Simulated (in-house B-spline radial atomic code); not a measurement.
# Cn⁺: binding energies from hole states, part 2 of 2

Aim: binding energies of the shells of Cn⁺, from runs with electrons taken out, set against the orbital energies of the parent.

Calculated with an in-house B-spline radial atomic code; Dirac-Coulomb PBE. Aim: binding energies of the shells of Cn⁺, from runs with electrons taken out, set against the orbital energies of the parent. Earlier steps stand in the parts before.

## 6. The 4d3/2 hole

Settings of the run:

```ini
Z = 112
electrons = 110.0
configuration = 1s2 2s2 2p6 3s2 3p6 3d10 4s2 4p6 4d-3 4d+6 4f14 5s2 5p6 5d10 5f14 6s2 6p6 6d10 7s1
hamiltonian = dirac
method = pbe,pbe
spin_polarised = False
nucleus = fermi
rms_radius = 6.071585889341805
mass_number = 285
atomic_mass = 285.177227
speed_of_light = 137.035999084
```

Results of the run:

```text
{
  "status": "converged",
  "iterations": 10,
  "energy [hartree]": {"total": -47295.1663913, "kinetic": 67511.9213319, "nuclear": -130814.903527, "coulomb": 16707.6663166, "xc": -699.850512501},
  "breit [hartree]": {"gaunt": 88.68963, "retardation": -8.969578, "frequency_dependence": -2.529741},
  "qed [hartree]": {"uehling": -31.08936, "wichmann_kroll": 1.962528},
  "recoil [hartree]": 0.04380389,
  "orbitals [hartree, bohr; first row names the columns]": [
    ["name", "occ", "eps", "<r>"],
    ["1s1/2", 2.0, -7034.3379, 0.0098259],
    ["2s1/2", 2.0, -1431.0503, 0.040273],
    ["2p1/2", 2.0, -1395.7862, 0.031211],
    ["2p3/2", 4.0, -997.35576, 0.044604],
    ["3s1/2", 2.0, -384.80949, 0.10675],
    ["3p1/2", 2.0, -367.18515, 0.098585],
    ["3p3/2", 4.0, -270.85339, 0.12243],
    ["3d3/2", 4.0, -242.84304, 0.10431],
    ["3d5/2", 6.0, -226.36638, 0.11079],
    ["4s1/2", 2.0, -111.08091, 0.22883],
    ["4p1/2", 2.0, -102.38514, 0.22411],
    ["4p3/2", 4.0, -74.82911, 0.26731],
    ["4d3/2", 3.0, -61.221779, 0.25849],
    ["4d5/2", 6.0, -56.753046, 0.26991],
    ["4f5/2", 6.0, -38.914579, 0.24887],
    ["4f7/2", 8.0, -37.595917, 0.25418],
    ["5s1/2", 2.0, -29.511407, 0.45121],
    ["5p1/2", 2.0, -25.595904, 0.45784],
    ["5p3/2", 4.0, -17.618805, 0.54213],
    ["5d3/2", 4.0, -11.873025, 0.57164],
    ["5d5/2", 6.0, -10.732264, 0.59668],
    ["5f5/2", 6.0, -3.9271062, 0.68491],
    ["5f7/2", 8.0, -3.6805465, 0.70083],
    ["6s1/2", 2.0, -5.9365786, 0.91877],
    ["6p1/2", 2.0, -4.509989, 0.97803],
    ["6p3/2", 4.0, -2.8238274, 1.2038],
    ["6d3/2", 4.0, -1.1858199, 1.5368],
    ["6d5/2", 6.0, -1.0457287, 1.6417],
    ["7s1/2", 1.0, -1.0331585, 2.1997]
  ],
  "sum_r [bohr^k]": {"-1": 1168.886, "1": 56.59519, "2": 61.79786},
  "energy_minus_base [hartree]": 60.3384129
}
```

Wall time 1.6 s (1 thread, shared host).

## 7. The 4d5/2 hole

Settings of the run:

```ini
Z = 112
electrons = 110.0
configuration = 1s2 2s2 2p6 3s2 3p6 3d10 4s2 4p6 4d-4 4d+5 4f14 5s2 5p6 5d10 5f14 6s2 6p6 6d10 7s1
hamiltonian = dirac
method = pbe,pbe
spin_polarised = False
nucleus = fermi
rms_radius = 6.071585889341805
mass_number = 285
atomic_mass = 285.177227
speed_of_light = 137.035999084
```

Results of the run:

```text
{
  "status": "converged",
  "iterations": 10,
  "energy [hartree]": {"total": -47299.6329862, "kinetic": 67525.7874703, "nuclear": -130838.101547, "coulomb": 16712.7264188, "xc": -700.045327939},
  "breit [hartree]": {"gaunt": 88.74911, "retardation": -8.97034, "frequency_dependence": -2.526294},
  "qed [hartree]": {"uehling": -31.08873, "wichmann_kroll": 1.962492},
  "recoil [hartree]": 0.04379247,
  "orbitals [hartree, bohr; first row names the columns]": [
    ["name", "occ", "eps", "<r>"],
    ["1s1/2", 2.0, -7034.1281, 0.0098259],
    ["2s1/2", 2.0, -1430.8838, 0.040274],
    ["2p1/2", 2.0, -1395.603, 0.031212],
    ["2p3/2", 4.0, -997.19496, 0.044605],
    ["3s1/2", 2.0, -384.70775, 0.10675],
    ["3p1/2", 2.0, -367.07934, 0.09859],
    ["3p3/2", 4.0, -270.75664, 0.12244],
    ["3d3/2", 4.0, -242.7421, 0.10432],
    ["3d5/2", 6.0, -226.26919, 0.1108],
    ["4s1/2", 2.0, -111.02797, 0.22887],
    ["4p1/2", 2.0, -102.32969, 0.22416],
    ["4p3/2", 4.0, -74.790321, 0.26738],
    ["4d3/2", 4.0, -61.179188, 0.25857],
    ["4d5/2", 5.0, -56.714731, 0.27],
    ["4f5/2", 6.0, -38.868712, 0.249],
    ["4f7/2", 8.0, -37.5518, 0.25431],
    ["5s1/2", 2.0, -29.505023, 0.4513],
    ["5p1/2", 2.0, -25.589486, 0.45794],
    ["5p3/2", 4.0, -17.61562, 0.54223],
    ["5d3/2", 4.0, -11.870015, 0.57178],
    ["5d5/2", 6.0, -10.729779, 0.5968],
    ["5f5/2", 6.0, -3.9257469, 0.68512],
    ["5f7/2", 8.0, -3.679297, 0.70104],
    ["6s1/2", 2.0, -5.9361904, 0.91886],
    ["6p1/2", 2.0, -4.5095831, 0.97814],
    ["6p3/2", 4.0, -2.8236543, 1.2039],
    ["6d3/2", 4.0, -1.1857224, 1.537],
    ["6d5/2", 6.0, -1.0456668, 1.6419],
    ["7s1/2", 1.0, -1.0331418, 2.1998]
  ],
  "sum_r [bohr^k]": {"-1": 1169.093, "1": 56.59481, "2": 61.80958},
  "energy_minus_base [hartree]": 55.8718179
}
```

Run time: 1.6 s. Hardware: 1 thread, shared host.

## 8. The 4f5/2 hole

Settings of the run:

```ini
Z = 112
electrons = 110.0
configuration = 1s2 2s2 2p6 3s2 3p6 3d10 4s2 4p6 4d10 4f-5 4f+8 5s2 5p6 5d10 5f14 6s2 6p6 6d10 7s1
hamiltonian = dirac
method = pbe,pbe
spin_polarised = False
nucleus = fermi
rms_radius = 6.071585889341805
mass_number = 285
atomic_mass = 285.177227
speed_of_light = 137.035999084
```

Results of the run:

```text
{
  "status": "converged",
  "iterations": 10,
  "energy [hartree]": {"total": -47317.4485754, "kinetic": 67543.8813899, "nuclear": -130870.826175, "coulomb": 16709.6431513, "xc": -700.14694128},
  "breit [hartree]": {"gaunt": 88.82134, "retardation": -8.988007, "frequency_dependence": -2.529663},
  "qed [hartree]": {"uehling": -31.08779, "wichmann_kroll": 1.962435},
  "recoil [hartree]": 0.04378084,
  "orbitals [hartree, bohr; first row names the columns]": [
    ["name", "occ", "eps", "<r>"],
    ["1s1/2", 2.0, -7033.8289, 0.0098259],
    ["2s1/2", 2.0, -1430.6701, 0.040277],
    ["2p1/2", 2.0, -1395.3492, 0.031215],
    ["2p3/2", 4.0, -997.00385, 0.044612],
    ["3s1/2", 2.0, -384.8496, 0.10677],
    ["3p1/2", 2.0, -367.19112, 0.098616],
    ["3p3/2", 4.0, -270.92148, 0.12245],
    ["3d3/2", 4.0, -242.85706, 0.10436],
    ["3d5/2", 6.0, -226.40543, 0.11083],
    ["4s1/2", 2.0, -111.12725, 0.22878],
    ["4p1/2", 2.0, -102.43093, 0.22406],
    ["4p3/2", 4.0, -74.851959, 0.26724],
    ["4d3/2", 4.0, -61.246433, 0.25841],
    ["4d5/2", 6.0, -56.774379, 0.26983],
    ["4f5/2", 5.0, -38.989335, 0.24863],
    ["4f7/2", 8.0, -37.667821, 0.25394],
    ["5s1/2", 2.0, -29.510224, 0.45118],
    ["5p1/2", 2.0, -25.593806, 0.45781],
    ["5p3/2", 4.0, -17.617094, 0.54211],
    ["5d3/2", 4.0, -11.871072, 0.57164],
    ["5d5/2", 6.0, -10.73084, 0.59667],
    ["5f5/2", 6.0, -3.9322335, 0.68456],
    ["5f7/2", 8.0, -3.6857285, 0.70045],
    ["6s1/2", 2.0, -5.9360741, 0.91878],
    ["6p1/2", 2.0, -4.5093918, 0.97806],
    ["6p3/2", 4.0, -2.8236034, 1.2039],
    ["6d3/2", 4.0, -1.1857088, 1.5369],
    ["6d5/2", 6.0, -1.0457001, 1.6417],
    ["7s1/2", 1.0, -1.033179, 2.1997]
  ],
  "sum_r [bohr^k]": {"-1": 1169.386, "1": 56.5966, "2": 61.79489},
  "energy_minus_base [hartree]": 38.0562288
}
```

It took 1.6 s on 1 thread, shared host.

## 9. The 4f7/2 hole

Settings of the run:

```ini
Z = 112
electrons = 110.0
configuration = 1s2 2s2 2p6 3s2 3p6 3d10 4s2 4p6 4d10 4f-6 4f+7 5s2 5p6 5d10 5f14 6s2 6p6 6d10 7s1
hamiltonian = dirac
method = pbe,pbe
spin_polarised = False
nucleus = fermi
rms_radius = 6.071585889341805
mass_number = 285
atomic_mass = 285.177227
speed_of_light = 137.035999084
```

Results of the run:

```text
{
  "status": "converged",
  "iterations": 10,
  "energy [hartree]": {"total": -47318.7695496, "kinetic": 67547.6064937, "nuclear": -130878.184059, "coulomb": 16712.0314518, "xc": -700.223436288},
  "breit [hartree]": {"gaunt": 88.8491, "retardation": -8.988054, "frequency_dependence": -2.528874},
  "qed [hartree]": {"uehling": -31.08758, "wichmann_kroll": 1.962422},
  "recoil [hartree]": 0.04377666,
  "orbitals [hartree, bohr; first row names the columns]": [
    ["name", "occ", "eps", "<r>"],
    ["1s1/2", 2.0, -7033.7613, 0.0098259],
    ["2s1/2", 2.0, -1430.5998, 0.040277],
    ["2p1/2", 2.0, -1395.2795, 0.031215],
    ["2p3/2", 4.0, -996.93356, 0.044612],
    ["3s1/2", 2.0, -384.7903, 0.10678],
    ["3p1/2", 2.0, -367.12965, 0.098618],
    ["3p3/2", 4.0, -270.86754, 0.12246],
    ["3d3/2", 4.0, -242.7967, 0.10436],
    ["3d5/2", 6.0, -226.34685, 0.11084],
    ["4s1/2", 2.0, -111.10491, 0.2288],
    ["4p1/2", 2.0, -102.40743, 0.22408],
    ["4p3/2", 4.0, -74.836323, 0.26727],
    ["4d3/2", 4.0, -61.228835, 0.25845],
    ["4d5/2", 6.0, -56.758537, 0.26987],
    ["4f5/2", 6.0, -38.968865, 0.2487],
    ["4f7/2", 7.0, -37.648431, 0.254],
    ["5s1/2", 2.0, -29.50768, 0.45122],
    ["5p1/2", 2.0, -25.591237, 0.45786],
    ["5p3/2", 4.0, -17.615856, 0.54216],
    ["5d3/2", 4.0, -11.869803, 0.5717],
    ["5d5/2", 6.0, -10.729772, 0.59673],
    ["5f5/2", 6.0, -3.9313802, 0.68467],
    ["5f7/2", 8.0, -3.6849694, 0.70056],
    ["6s1/2", 2.0, -5.9359815, 0.91882],
    ["6p1/2", 2.0, -4.5092814, 0.97811],
    ["6p3/2", 4.0, -2.8235569, 1.2039],
    ["6d3/2", 4.0, -1.1856684, 1.5369],
    ["6d5/2", 6.0, -1.04567, 1.6418],
    ["7s1/2", 1.0, -1.0331793, 2.1997]
  ],
  "sum_r [bohr^k]": {"-1": 1169.451, "1": 56.59659, "2": 61.80046},
  "energy_minus_base [hartree]": 36.7352546
}
```

Run time: 1.6 s. Hardware: 1 thread, shared host.

## 10. Results

What follows sums up all 2 parts.

| hole | ΔSCF (eV) | −ε of the parent (eV) | −ε less ΔSCF (eV) |
| --- | --- | --- | --- |
| 3d5/2 | 6162.36 | 6099.58 | -62.78 |
| 4s | 2999.09 | 2972.03 | -27.06 |
| 4p1/2 | 2762.70 | 2734.98 | -27.72 |
| 4p3/2 | 2012.28 | 1989.45 | -22.83 |
| 4d3/2 | 1641.89 | 1618.21 | -23.68 |
| 4d5/2 | 1520.35 | 1497.76 | -22.59 |
| 4f5/2 | 1035.56 | 1010.58 | -24.99 |
| 4f7/2 | 999.62 | 975.17 | -24.45 |

With PBE the orbital energies fall short of the binding energies, by 62.8 eV for 3d5/2: an electron's repulsion with itself pushes the levels up, so −ε is no binding energy here. The spin-orbit splitting of the 4f hole is 35.95 eV. Values are for the free ion, measured from the vacuum level.
